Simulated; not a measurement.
# LaTeBr: the cost of one run

Program: an electronic-structure code. Level of theory: DFT PBE+D3(BJ), scalar-relativistic, plane waves, PAW. These are calculated values, not measurements.

1 further run of the same task is left out (it didn't finish).

**1. Starting point**

The structure is trigonal, space group P3m1 (No. 156). The conventional cell has a = 4.324 Å, b = 4.324 Å, c = 32.000 Å, α = 90.00°, β = 90.00°, γ = 120.00°. La (site symmetry 3m) has 3 Te at 3.19 Å and 3 Br at 3.19 Å as nearest neighbours. Te (site symmetry 3m) is surrounded by 3 La at 3.19 Å. Br (site symmetry 3m) has 3 La at 3.19 Å as nearest neighbours.

Coordinates:

```
La Te Br
1.0
     4.32410    0.00000    0.00000
    -2.16205    3.74478    0.00000
     0.00000    0.00000   32.00000
La Te Br
1 1 1
Direct
  0.00000 0.00000 0.50000
  0.33333 0.66667 0.56215
  0.33333 0.66667 0.43785
```

**2. Probe: one point at the start**

The sheet is isolated along c: the input cuts the Coulomb interaction between periodic copies.

The input, input.yaml:

```yaml
crystal:
  lattice:
    - [4.32409824, 0.0, 0.0]
    - [-2.16204912, 3.7447789243, 0.0]
    - [0.0, 0.0, 32.0]
  atoms:
    - { symbol: La, position: [0.0, 0.0, 0.5] }
    - { symbol: Te, position: [0.3333333333, 0.6666666667, 0.5621491624] }
    - { symbol: Br, position: [0.3333333333, 0.6666666667, 0.4378508376] }
  periodic: [true, true, false]
basis:
  ecutwfc: 420
kpoints:
  mp_grid: { grid: [6, 6, 1] }
hamiltonian:
  xc: pbe
  dispersion: d3bj
scf:
  occupations: { method: gaussian, width: 0.1 }
output:
  forces: true
  stress: true
  eigenvalues: true
```

Command:

```console
dft run input.yaml --threads 2 --pin off --max-ram 5632MiB --backend cpu --events-out ev --progress --plain --runs-dir out
```

Q: Estimate wall time and peak memory on 2 threads of Arm Neoverse V1, shared host.

About 4.8 s, with a peak of 0.6 GiB.
